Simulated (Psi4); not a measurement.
# AlBrF (SMILES [F][Al][Br]): UHF-3c/MINIX (density fitting, dipole perturbation λ (added as +λ·μ, a field of −λ) (0, 0.01, 0) a.u.)

What is the electrostatic solvation energy at fixed shape (C-PCM, dichloromethane) of AlBrF at UHF-3c/MINIX (density fitting, dipole perturbation λ (added as +λ·μ, a field of −λ) (0, 0.01, 0) a.u.)? 

Program for the calculation: Psi4 1.11.

6 further runs of the same task are left out: 2 for a known fault of the program, 1 that didn't finish, 3 set aside as unsound or not needed.

## (1) The molecule

AlBrF has 3 atoms, charge 0, and is taken as a doublet. As SMILES, `[F][Al][Br]`. Geometry: relaxed at PBE0-D4/def2-TZVP.

Bond lengths: F1–Al2 1.648 Å, Al2–Br3 2.266 Å. Angles: F1–Al2–Br3 118.9°.

## (2) The energy in a field at UHF-3c/MINIX (density fitting, dipole perturbation λ (added as +λ·μ, a field of −λ) (0, 0.01, 0) a.u.)

run.py reads:

```python
import psi4

psi4.set_memory(1600000000)
psi4.set_num_threads(1)
psi4.set_output_file('psi4.out', False)

m = psi4.geometry("""
0 2
F     -1.120000     1.016600    -0.510500
Al    -0.440000    -0.468200    -0.288800
Br     1.549000    -0.613200     0.786200
symmetry c1
no_reorient
no_com
""")

psi4.set_options(dict(reference='uks', scf_type='df', perturb_h=True, perturb_with='dipole', perturb_dipole=[0.0, 0.01, 0.0]))

e_tot, wfn = psi4.energy("HF-3C", return_wfn=True)
print(f'total energy {e_tot:.8f} hartree = {e_tot * 27.211386:.5f} eV')
for k, v in sorted(psi4.core.scalar_variables().items()):
    print(f'{k:45s} {v:18.10f}')
```

Command:

```bash
python run.py
```

psi4.out:

```text
[...]
  Running in c1 symmetry.
[...]
  Nuclear repulsion =  192.733223030003842
[...]
  Multiplicity = 2
[...]
  Nalpha       = 29
  Nbeta        = 28
[...]
    Number of basis functions: 51
[...]
   @DF-UKS iter   1: -2911.42404799630640   -2.31741e+00   2.15897e-02 ADIIS/DIIS
[...]
   @DF-UKS iter   9: -2911.68264084346492   -1.84127e-08   5.96751e-07 DIIS
[...]
   @S^2 Observed:                7.528428294E-01
[...]
    Orbital Energies [Eh]
    ---------------------
    Alpha Occupied:
       1A   -489.949130     2A    -65.118352     3A    -58.490168
       4A    -58.489002     5A    -58.488952     6A    -58.140275
       7A    -25.945196     8A     -9.810506     9A     -7.425314
      10A     -7.419556    11A     -7.419161    12A     -4.935586
      13A     -3.218164    14A     -3.215875    15A     -3.214668
      16A     -3.165589    17A     -3.164011    18A     -3.163400
      19A     -3.159034    20A     -3.159015    21A     -1.518115
      22A     -0.992120    23A     -0.650047    24A     -0.589359
      25A     -0.579051    26A     -0.503442    27A     -0.416890
      28A     -0.416651    29A     -0.317273
    Alpha Virtual:
[...]
  @DF-UKS Final Energy: -2911.68264084346492
   => Energetics <=
    Nuclear Repulsion Energy =            192.7332230300038418
    One-Electron Energy =               -4443.1257648345781490
    Two-Electron Energy =                1338.7255153365535989
    Total Energy =                      -2911.6826408434649238
  UHF NO Occupations:
  HONO-2 :   27  A 1.9997026
  HONO-1 :   28  A 1.9992410
[...]
 Multipole Moments:
 ------------------------------------------------------------------------------------
     Multipole            Electronic (a.u.)      Nuclear  (a.u.)        Total (a.u.)
 ------------------------------------------------------------------------------------
 L = 1.  Multiply by 2.5417464519 to convert [e a0] to [Debye]
 Dipole X            :        -73.1039946           72.5938291           -0.5101654
 Dipole Y            :         33.9919586          -34.7694489           -0.7774903
 Dipole Z            :        -36.5507672           36.2224593           -0.3283079
 Magnitude           :                                                    0.9861775
[...]
```

The script printed:

```text
total energy -2911.68264084 hartree = -79230.92025 eV
CURRENT ENERGY                                  -2911.6826408435
CURRENT REFERENCE ENERGY                        -2911.6826408435
DD SOLVATION ENERGY                                 0.0000000000
DISPERSION CORRECTION ENERGY                       -0.0156143754
HF KINETIC ENERGY                                2911.5381598037
HF POTENTIAL ENERGY                             -5823.2208006471
HF TOTAL ENERGY                                 -2911.6670264680
HF VIRIAL RATIO                                     2.0000496236
HF3C DISPERSION CORRECTION ENERGY                  -0.0088595594
NUCLEAR REPULSION ENERGY                          192.7332230300
ONE-ELECTRON ENERGY                             -4443.1257648346
PCM POLARIZATION ENERGY                             0.0000000000
PE ENERGY                                           0.0000000000
SCF ITERATION ENERGY                            -2911.6826408435
SCF ITERATIONS                                      9.0000000000
SCF TOTAL ENERGY                                -2911.6826408435
TWO-ELECTRON ENERGY                              1338.7255153366
```

Wall time 3.6 s (1 thread of Intel Xeon Platinum 8488C (Sapphire Rapids), shared host); peak memory 0.21 GiB.

## (3) The energy in a field at UHF-3c/MINIX (density fitting, C-PCM dichloromethane, dipole perturbation λ (added as +λ·μ, a field of −λ) (0, 0.01, 0) a.u.)

calc.in reads:

```
memory 1600 mb

molecule system {
  0 2
  F     -1.120000     1.016600    -0.510500
  Al    -0.440000    -0.468200    -0.288800
  Br     1.549000    -0.613200     0.786200
  units angstrom
  symmetry c1
  no_reorient
  no_com
}

set globals {
  reference      uks
  scf_type       df
  perturb_h      true
  perturb_with   dipole
  perturb_dipole [0.0, 0.01, 0.0]
  pcm            true
}

pcm = {
  Units = Angstrom
  Medium {
    SolverType = CPCM
    Solvent = Methylenechloride
  }
  Cavity {
    Type = GePol
    RadiiSet = UFF
    Scaling = False
    Area = 0.5
    Mode = Implicit
  }
}

energy('hf-3c')
```

Command:

```bash
psi4 -i calc.in -o calc.out -n 1
```

calc.out:

```text
[...]
  Running in c1 symmetry.
[...]
  Nuclear repulsion =  192.733223030003842
[...]
  Multiplicity = 2
[...]
  Nalpha       = 29
  Nbeta        = 28
[...]
    Number of basis functions: 51
[...]
   @DF-UKS iter   1: -2911.44832893503417   -2.34114e+00   2.14645e-02 ADIIS/DIIS
[...]
   @DF-UKS iter   8: -2911.69369361234021   -6.11126e-08   9.22818e-07 DIIS
[...]
   @S^2 Observed:                7.523630574E-01
[...]
    Orbital Energies [Eh]
    ---------------------
    Alpha Occupied:
       1A   -489.945160     2A    -65.114540     3A    -58.486281
       4A    -58.485211     5A    -58.485187     6A    -58.130159
       7A    -25.932154     8A     -9.806749     9A     -7.421362
      10A     -7.415896    11A     -7.415668    12A     -4.924074
      13A     -3.206400    14A     -3.203947    15A     -3.203280
      16A     -3.161652    17A     -3.160081    18A     -3.159680
      19A     -3.155535    20A     -3.155526    21A     -1.513230
      22A     -0.989451    23A     -0.646853    24A     -0.585425
      25A     -0.575553    26A     -0.498273    27A     -0.415937
      28A     -0.415357    29A     -0.296755
    Alpha Virtual:
[...]
  @DF-UKS Final Energy: -2911.69369361234021
   => Energetics <=
    Nuclear Repulsion Energy =            192.7332230300038418
    One-Electron Energy =               -4443.2740646952534007
    Two-Electron Energy =                1338.8750241215443566
    PCM Polarization Energy =              -0.0122616931908084
    Total Energy =                      -2911.6936936123402120
  UHF NO Occupations:
  HONO-2 :   27  A 1.9997483
[...]
 Multipole Moments:
 ------------------------------------------------------------------------------------
     Multipole            Electronic (a.u.)      Nuclear  (a.u.)        Total (a.u.)
 ------------------------------------------------------------------------------------
 L = 1.  Multiply by 2.5417464519 to convert [e a0] to [Debye]
 Dipole X            :        -73.2983113           72.5938291           -0.7044822
 Dipole Y            :         33.8960656          -34.7694489           -0.8733833
 Dipole Z            :        -36.6563365           36.2224593           -0.4338771
 Magnitude           :                                                    1.2030557
[...]
```

It took 3.9 s on 1 thread of Intel Xeon Platinum 8488C (Sapphire Rapids), shared host; peak memory 0.23 GiB.

## (4) Results

At UHF-3c/MINIX (density fitting, dipole perturbation λ (added as +λ·μ, a field of −λ) (0, 0.01, 0) a.u.):

```
                                          quantity           value
                           gas phase: total energy  -2911.68264 Eh
                          gas phase: dipole moment          2.51 D
                                   gas phase: ⟨S²⟩           0.753
              C-PCM, dichloromethane: total energy  -2911.69369 Eh
             C-PCM, dichloromethane: dipole moment          3.06 D
C-PCM, dichloromethane: solvent term in the energy    -32.2 kJ/mol
                      C-PCM, dichloromethane: ⟨S²⟩           0.752
  energy change from gas to solvent at fixed shape       -0.301 eV
```

In words: The solvent model (C-PCM, dichloromethane) lowers the energy by 0.30 eV (−29.0 kJ/mol) at the same shape. It holds the electrostatic part alone, without cavity or dispersion terms.
